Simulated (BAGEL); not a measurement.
**CH5AlFN (SMILES C[NH][AlH][F]): HF/3-21G (density fitting with qzvpp-jkfit)**

Aim: the energy change on altering one bond length of CH5AlFN at HF/3-21G (density fitting with qzvpp-jkfit), from 2 runs. 

The results are computed with BAGEL 1.2.2.

1 further run of the same task is left out (set aside as unsound or not needed).

## 1. Starting point

CH5AlFN: 9 atoms, total charge 0, spin state singlet. SMILES: `C[NH][AlH][F]`. The shape is that of a PBE0-D4/def2-TZVP optimisation. This is one conformer, not always the lowest.

Bond lengths: C1–N2 1.448 Å, N2–Al3 1.758 Å, Al3–F4 1.652 Å, C1–H5 1.096 Å, C1–H6 1.093 Å, C1–H7 1.096 Å, N2–H8 1.009 Å, Al3–H9 1.571 Å. Some angles: C1–N2–Al3 127.2°, N2–Al3–F4 117.9°, C1–N2–H8 112.3°, Al3–N2–H8 120.5°, N2–C1–H5 112.3°, N2–C1–H6 110.0°, N2–C1–H7 112.3°, N2–Al3–H9 122.1°, F4–Al3–H9 120.1°, H5–C1–H6 107.1°.

## 2. A single-point energy at HF/3-21G (density fitting with qzvpp-jkfit)

File input.json:

```json
{ "bagel": [

{
  "title": "molecule",
  "basis": "3-21g",
  "df_basis": "qzvpp-jkfit",
  "angstrom": true,
  "geometry": [
    { "atom": "C", "xyz": [      -0.498500,       0.834500,      -0.836100 ] },
    { "atom": "N", "xyz": [      -0.009500,      -0.442400,      -0.359300 ] },
    { "atom": "Al", "xyz": [       0.650300,      -0.801700,       1.230200 ] },
    { "atom": "F", "xyz": [       1.143100,      -2.349500,       1.529300 ] },
    { "atom": "H", "xyz": [      -1.557500,       0.796500,      -1.116400 ] },
    { "atom": "H", "xyz": [      -0.401400,       1.589000,      -0.050800 ] },
    { "atom": "H", "xyz": [       0.064700,       1.198400,      -1.703100 ] },
    { "atom": "H", "xyz": [      -0.081000,      -1.165900,      -1.058800 ] },
    { "atom": "H", "xyz": [       0.778300,       0.294800,       2.347800 ] }
  ]
},

{
  "title": "hf"
},

{
  "title": "print",
  "file": "orbitals.molden",
  "orbitals": true
}

]}
```

Started as:

```bash
BAGEL_NUM_THREADS=1 BAGEL input.json > input.out
```

What it wrote:

```text
* using 1 threads per process

  ===============================================================
  ===============================================================

  *** Geometry ***

  { "atom" : "C", "xyz" : [     -0.942028,      1.576976,     -1.580000 ] },
  { "atom" : "N", "xyz" : [     -0.017952,     -0.836015,     -0.678979 ] },
  { "atom" : "Al", "xyz" : [      1.228889,     -1.514993,      2.324741 ] },
  { "atom" : "F", "xyz" : [      2.160146,     -4.439912,      2.889958 ] },
  { "atom" : "H", "xyz" : [     -2.943248,      1.505167,     -2.109690 ] },
  { "atom" : "H", "xyz" : [     -0.758536,      3.002775,     -0.095998 ] },
  { "atom" : "H", "xyz" : [      0.122265,      2.264648,     -3.218393 ] },
  { "atom" : "H", "xyz" : [     -0.153068,     -2.203232,     -2.000842 ] },
  { "atom" : "H", "xyz" : [      1.470774,      0.557091,      4.436699 ] },

  Number of auxiliary basis functions:      447

  Since a DF basis is specified, we compute 2- and 3-index integrals:
    o Being stored without compression. Storage requirement is 0.009 GB

  Number of basis functions:       50
  Number of electrons      :       40

    * METHOD: MOLECULE                             0.14

  *** RHF ***

  === Nuclear Repulsion ===
   155.7231242764

      * DIIS with orbital gradients will be used.

  === RHF iteration (3-21g) ===
      0       -434.11541180          0.03107190           0.03
      1       -434.24790425          0.01724608           0.03
      2       -434.29796306          0.00146384           0.03
      3       -434.29865511          0.00020934           0.03
      4       -434.29866904          0.00006997           0.03
      5       -434.29867115          0.00002290           0.03
      6       -434.29867138          0.00000824           0.03
      7       -434.29867140          0.00000245           0.03
      8       -434.29867141          0.00000051           0.03
      9       -434.29867141          0.00000015           0.03
     10       -434.29867141          0.00000008           0.03
     11       -434.29867141          0.00000002           0.03
     12       -434.29867141          0.00000000           0.03
    * SCF iteration converged.

    * Permanent dipole moment:
           (    0.356504,    -0.630779,     0.554885) a.u.

    * METHOD: HF                                   0.52

    * METHOD: PRINT                                0.00

  ===============================================================
```

Wall time 0.82 s (1 thread of Arm Neoverse V2, shared host); peak memory 0.081 GiB.

## 3. The distorted shape

File input.json:

```json
{ "bagel" : [

{
  "title" : "molecule",
  "basis" : "3-21g",
  "df_basis" : "qzvpp-jkfit",
  "angstrom" : true,
  "geometry" : [
    { "atom" : "C", "xyz" : [   -0.572416,    1.066656,   -0.880962 ] },
    { "atom" : "N", "xyz" : [   -0.083416,   -0.210244,   -0.404162 ] },
    { "atom" : "Al", "xyz" : [    0.576384,   -0.569544,    1.185338 ] },
    { "atom" : "F", "xyz" : [    1.143100,   -2.349500,    1.529300 ] },
    { "atom" : "H", "xyz" : [   -1.631416,    1.028656,   -1.161262 ] },
    { "atom" : "H", "xyz" : [   -0.475316,    1.821156,   -0.095662 ] },
    { "atom" : "H", "xyz" : [   -0.009216,    1.430556,   -1.747962 ] },
    { "atom" : "H", "xyz" : [   -0.154916,   -0.933744,   -1.103662 ] },
    { "atom" : "H", "xyz" : [    0.704384,    0.526956,    2.302938 ] }
  ]
},
{
  "title" : "hf"
},
{
  "title" : "print",
  "file" : "orbitals.molden",
  "orbitals" : true
}

]}
```

Started as:

```bash
BAGEL_NUM_THREADS=1 BAGEL input.json > input.out
```

What it wrote:

```text
* using 1 threads per process

  ===============================================================
  ===============================================================

  *** Geometry ***

  { "atom" : "C", "xyz" : [     -1.081709,      2.015688,     -1.664777 ] },
  { "atom" : "N", "xyz" : [     -0.157633,     -0.397304,     -0.763755 ] },
  { "atom" : "Al", "xyz" : [      1.089208,     -1.076282,      2.239964 ] },
  { "atom" : "F", "xyz" : [      2.160146,     -4.439912,      2.889958 ] },
  { "atom" : "H", "xyz" : [     -3.082929,      1.943878,     -2.194467 ] },
  { "atom" : "H", "xyz" : [     -0.898217,      3.441486,     -0.180775 ] },
  { "atom" : "H", "xyz" : [     -0.017416,      2.703359,     -3.303169 ] },
  { "atom" : "H", "xyz" : [     -0.292749,     -1.764520,     -2.085619 ] },
  { "atom" : "H", "xyz" : [      1.331093,      0.995803,      4.351922 ] },

  Number of auxiliary basis functions:      447

  Since a DF basis is specified, we compute 2- and 3-index integrals:
    o Being stored without compression. Storage requirement is 0.009 GB

  Number of basis functions:       50
  Number of electrons      :       40

    * METHOD: MOLECULE                             0.14

  *** RHF ***

  === Nuclear Repulsion ===
   149.3915268059

      * DIIS with orbital gradients will be used.

  === RHF iteration (3-21g) ===
      0       -434.07020127          0.03194258           0.03
      1       -434.21078252          0.01874478           0.03
      2       -434.27184524          0.00170129           0.03
      3       -434.27288672          0.00036246           0.03
      4       -434.27293597          0.00017100           0.03
      5       -434.27294769          0.00004324           0.03
      6       -434.27294895          0.00001447           0.03
      7       -434.27294904          0.00000314           0.03
      8       -434.27294904          0.00000060           0.03
      9       -434.27294905          0.00000024           0.03
     10       -434.27294905          0.00000009           0.03
     11       -434.27294905          0.00000003           0.03
     12       -434.27294905          0.00000001           0.03
    * SCF iteration converged.

    * Permanent dipole moment:
           (    0.473049,    -0.968655,     0.645159) a.u.

    * METHOD: HF                                   0.52

    * METHOD: PRINT                                0.00

  ===============================================================
```

It took 0.82 s on 1 thread of Arm Neoverse V2, shared host; peak memory 0.081 GiB.

## 4. Results

At HF/3-21G (density fitting with qzvpp-jkfit):

```
                                                          quantity          value
                                         first shape: total energy  -434.29867 Eh
                                        first shape: dipole moment         2.32 D
                                          first shape: HOMO energy       -9.99 eV
                                          first shape: LUMO energy        2.74 eV
                                        first shape: HOMO–LUMO gap       12.73 eV
                                     distorted shape: total energy  -434.27295 Eh
                                    distorted shape: dipole moment         3.19 D
                                      distorted shape: HOMO energy      -10.20 eV
                                      distorted shape: LUMO energy        2.40 eV
                                    distorted shape: HOMO–LUMO gap       12.60 eV
energy change with the Al3–F4 bond stretched from 1.652 to 1.899 Å       0.700 eV
```

With the Al3–F4 bond stretched from 1.652 to 1.899 Å the energy rises by 0.70 eV (16.1 kcal/mol). The first shape isn't relaxed at this level, so the change isn't measured from a minimum.
